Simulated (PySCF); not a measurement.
# C₂H₅GeN₃: NMR shieldings, spin-spin couplings, relativistic core levels, part 2 of 2

PySCF 2.14.0. Atoms count from 0.

### 7 NMR shieldings: PBE0/pcJ-1 Ge:dyall-v2z, non-relativistic

Job settings and geometry (Å):

```
{"job": {"kind": "hnmr", "xc": "PBE0", "basis": {"default": "pcJ-1", "Ge": "dyall-v2z"}, "rel": "nr"}, "charge": 0, "multiplicity": 1}
Ge     1.504504     0.036621    -0.179723
N     -0.372126     0.098103    -0.041728
N     -1.166876    -0.226026    -1.048049
C     -2.389340    -0.144320    -0.538603
C     -2.277216     0.236352     0.810946
N     -0.988704     0.378981     1.094293
H      1.822204     0.378819    -1.635618
H      1.941011    -1.386735     0.187253
H      2.024547     1.072951     0.816818
H     -3.270973    -0.351864    -1.141657
H     -3.046266     0.410816     1.560671
```

Level: PBE0/pcJ-1 Ge:dyall-v2z GIAO NMR shielding, non-relativistic, Gaussian nuclei, gas phase.

What it wrote:

```text
non-relativistic SCF
coarse grid: 45496 points
cycle   1  E = -2319.8453529029  dE = -1.188e+01  |g| = 1.852e+00  |ddm| = 3.030e+00
cycle   2  E = -2319.7789954623  dE =  6.636e-02  |g| = 1.430e+00  |ddm| = 8.437e-01
cycle   3  E = -2319.8738122105  dE = -9.482e-02  |g| = 6.057e-01  |ddm| = 7.444e-01
cycle   4  E = -2319.9076354020  dE = -3.382e-02  |g| = 2.325e-01  |ddm| = 4.263e-01
cycle   5  E = -2319.9186336475  dE = -1.100e-02  |g| = 1.571e-02  |ddm| = 1.522e-01
cycle   6  E = -2319.9186480524  dE = -1.440e-05  |g| = 6.284e-03  |ddm| = 9.355e-03
cycle   7  E = -2319.9186556722  dE = -7.620e-06  |g| = 2.028e-03  |ddm| = 4.631e-03
final grid: 95296 points
cycle   8  E = -2319.9186550769  dE =  1.035e-06  |g| = 3.076e-03  |ddm| = 2.962e-03
cycle   9  E = -2319.9186522971  dE =  2.780e-06  |g| = 4.872e-03  |ddm| = 4.401e-03
cycle  10  E = -2319.9186568854  dE = -4.588e-06  |g| = 1.589e-04  |ddm| = 2.733e-03
cycle  11  E = -2319.9186568901  dE = -4.661e-09  |g| = 4.817e-05  |ddm| = 1.319e-04
converged SCF energy = -2319.9186568901
check of the scalar solution
cycle   1  E = -2319.9186568901  dE = -2.320e+03  |FDS-SDF| = 4.817e-05
cycle   2  E = -2319.9186568894  dE =  6.989e-10  |FDS-SDF| = 7.665e-05
converged, E = -2319.9186568894

Field gradients (au) and densities at the nuclei (bohr^-3)
atom        Vxx        Vyy        Vzz        centre      nuclear mean
  0 Ge    -0.8504    -0.9117     1.7621      22239.692      22225.845
  1 N     -0.0253    -0.5809     0.6062        203.170        203.164
  2 N      0.3500     0.6787    -1.0287        203.633        203.627
  3 C      0.0024     0.1552    -0.1576        125.323        125.321
  4 C      0.0024     0.1552    -0.1576        125.323        125.321
  5 N      0.3498     0.6789    -1.0287        203.633        203.627
  6 H     -0.0687    -0.0721     0.1408          0.410          0.410
  7 H     -0.0670    -0.0715     0.1385          0.410          0.410
  8 H     -0.0687    -0.0721     0.1408          0.410          0.410
  9 H     -0.1407    -0.1640     0.3047          0.469          0.469
 10 H     -0.1408    -0.1640     0.3047          0.469          0.469

Core orbital energies (eV)
atom   shell        mean    spread
  0 Ge 1s       -10859.070   0.000
  0 Ge 2s        -1357.903   0.000
  0 Ge 3s         -171.681   0.000
  0 Ge 4s          -17.694   0.000
  0 Ge 2p        -1207.646   0.034
  0 Ge 3p         -121.472   0.116
  0 Ge 3d          -34.331   0.197

Shielding tensors (ppm)
atom      isotropic    diamagn.    paramagn.     s11        s22        s33       span
  0 Ge     1489.74     2757.23    -1267.49    1404.81    1452.80    1611.61     206.80
  1 N       -14.63      327.78     -342.41    -126.38      -1.15      83.64     210.02
  2 N      -114.32      324.04     -438.36    -349.27    -173.69     180.01     529.27
  3 C        43.38      256.94     -213.56     -45.65      44.59     131.20     176.85
  4 C        43.36      256.81     -213.46     -45.72      44.59     131.21     176.93
  5 N      -114.41      323.90     -438.31    -349.37    -173.79     179.93     529.29
  6 H        25.83       28.07       -2.24      19.03      22.07      36.41      17.38
  7 H        26.05       28.13       -2.08      20.31      21.35      36.49      16.19
  8 H        25.84       28.09       -2.26      19.03      22.07      36.41      17.38
  9 H        23.57       29.31       -5.75      21.54      24.21      24.95       3.42
 10 H        23.57       29.38       -5.81      21.54      24.20      24.95       3.42
```

Wall time 50 s (1 thread of Arm Neoverse V2, shared host); peak memory 1.3 GiB.

### 8 Spin-spin couplings: PBE0/pcJ-1 Ge:dyall-v2z, non-relativistic

Settings changed since step 7:

```diff
@@ -1,2 +1,2 @@
-{"job": {"kind": "hnmr", "xc": "PBE0", "basis": {"default": "pcJ-1", "Ge": "dyall-v2z"}, "rel": "nr"}, "charge": 0, "multiplicity": 1}
+{"job": {"kind": "hj", "xc": "PBE0", "basis": {"default": "pcJ-1", "Ge": "dyall-v2z"}, "rel": "nr", "atoms": [0]}, "charge": 0, "multiplicity": 1}
 Ge     1.504504     0.036621    -0.179723
```

Method: PBE0/pcJ-1 Ge:dyall-v2z indirect spin-spin coupling, non-relativistic, Gaussian nuclei, gas phase.

What it wrote:

```text
non-relativistic SCF
coarse grid: 45496 points
cycle   1  E = -2319.8453529029  dE = -1.188e+01  |g| = 1.852e+00  |ddm| = 3.030e+00
cycle   2  E = -2319.7789954623  dE =  6.636e-02  |g| = 1.430e+00  |ddm| = 8.437e-01
cycle   3  E = -2319.8738122105  dE = -9.482e-02  |g| = 6.057e-01  |ddm| = 7.444e-01
cycle   4  E = -2319.9076354020  dE = -3.382e-02  |g| = 2.325e-01  |ddm| = 4.263e-01
cycle   5  E = -2319.9186336475  dE = -1.100e-02  |g| = 1.571e-02  |ddm| = 1.522e-01
cycle   6  E = -2319.9186480524  dE = -1.440e-05  |g| = 6.284e-03  |ddm| = 9.355e-03
cycle   7  E = -2319.9186556722  dE = -7.620e-06  |g| = 2.028e-03  |ddm| = 4.631e-03
final grid: 95296 points
cycle   8  E = -2319.9186550769  dE =  1.035e-06  |g| = 3.076e-03  |ddm| = 2.962e-03
cycle   9  E = -2319.9186522971  dE =  2.780e-06  |g| = 4.872e-03  |ddm| = 4.401e-03
cycle  10  E = -2319.9186568854  dE = -4.588e-06  |g| = 1.589e-04  |ddm| = 2.733e-03
cycle  11  E = -2319.9186568901  dE = -4.661e-09  |g| = 4.817e-05  |ddm| = 1.319e-04
converged SCF energy = -2319.9186568901
two-component SCF
cycle   1  E = -2319.9186568900  dE = -2.320e+03  |FDS-SDF| = 4.817e-05
cycle   2  E = -2319.9186568894  dE =  6.698e-10  |FDS-SDF| = 7.665e-05
converged, E = -2319.9186568894

Indirect spin-spin couplings
  i        j     bonds      J/Hz   K/1e19 T2/J   anisotropy/Hz
  0  73Ge   1  15N    1        6.24      146.44        14.2
  0  73Ge   2  15N    2        3.43       80.39         1.3
  0  73Ge   3  13C    3       -1.46       13.80        -1.2
  0  73Ge   4  13C    3       -1.46       13.80        -1.2
  0  73Ge   5  15N    2        3.43       80.42         1.3
  0  73Ge   6   1H    1     -101.87      242.39       -14.4
  0  73Ge   7   1H    1      -99.86      237.60       -14.0
  0  73Ge   8   1H    1     -101.87      242.39       -14.4
  0  73Ge   9   1H    4       -0.20        0.48        -0.4
  0  73Ge  10   1H    4       -0.20        0.48        -0.4
```

Run time: 94 s. Hardware: 1 thread of Arm Neoverse V2, shared host; peak memory 1.1 GiB.

### 9 Shieldings side by side

```csv
run,Ge0,N1,N2,N5,C3,C4,H6,time
"step 3, PBE0/pcJ-1 Ge:dyall-v2z, spin–orbit",1681.7,-12.2,-112.6,-112.7,44.5,44.5,25.3,2.4 min
"step 6, PBE0/pcJ-1 Ge:dyall-v2z, spin-free",1487.8,-16.7,-114.3,-114.4,43.5,43.5,25.6,55 s
"step 7, PBE0/pcJ-1 Ge:dyall-v2z, non-relativistic",1489.7,-14.6,-114.3,-114.4,43.4,43.4,25.8,50 s
```

### 10 Results

What follows sums up all 2 parts.

```
                                                                     quantity                                                             value
                                                                  point group                                                                Cs
                                         rotational constants (main isotopes)                                              8.81, 1.38, 1.21 GHz
energy from spin-orbit coupling (step 3, PBE0/pcJ-1 Ge:dyall-v2z, spin–orbit)                                                        -0.0430 Eh
                     shieldings (step 3, PBE0/pcJ-1 Ge:dyall-v2z, spin–orbit)  Ge0 1681.7, N1 -12.2, N2 -112.6, C3 44.5, C4 44.5, N5 -112.7 ppm
energy from spin-orbit coupling (step 4, PBE0/pcJ-1 Ge:dyall-v2z, spin–orbit)                                                        -0.0430 Eh
       largest reduced coupling (step 4, PBE0/pcJ-1 Ge:dyall-v2z, spin–orbit)                          Ge0–H6: J = -113.1 Hz, K = 269·10¹⁹ T²/J
       Ge0 2p3/2 binding energy (step 5, PBE0/pcJ-1 Ge:dyall-v2z, spin–orbit)                                        1221.7 eV, 2p1/2 1253.5 eV
energy from spin-orbit coupling (step 5, PBE0/pcJ-1 Ge:dyall-v2z, spin–orbit)                                                        -0.0430 Eh
                      shieldings (step 6, PBE0/pcJ-1 Ge:dyall-v2z, spin-free)  Ge0 1487.8, N1 -16.7, N2 -114.3, C3 43.5, C4 43.5, N5 -114.4 ppm
               shieldings (step 7, PBE0/pcJ-1 Ge:dyall-v2z, non-relativistic)  Ge0 1489.7, N1 -14.6, N2 -114.3, C3 43.4, C4 43.4, N5 -114.4 ppm
 largest reduced coupling (step 8, PBE0/pcJ-1 Ge:dyall-v2z, non-relativistic)                          Ge0–H6: J = -101.9 Hz, K = 242·10¹⁹ T²/J
```

In words: The optimisation took 7 steps and gained 0.176 eV; among the close pairs (by a distance rule), Ge0–H7 changed most, from 1.461 to 1.533 Å. No frequency check was run at this level, so the end point may be a saddle. Ge0 moves most between the runs, by 194 ppm; the labels say what changes from run to run.
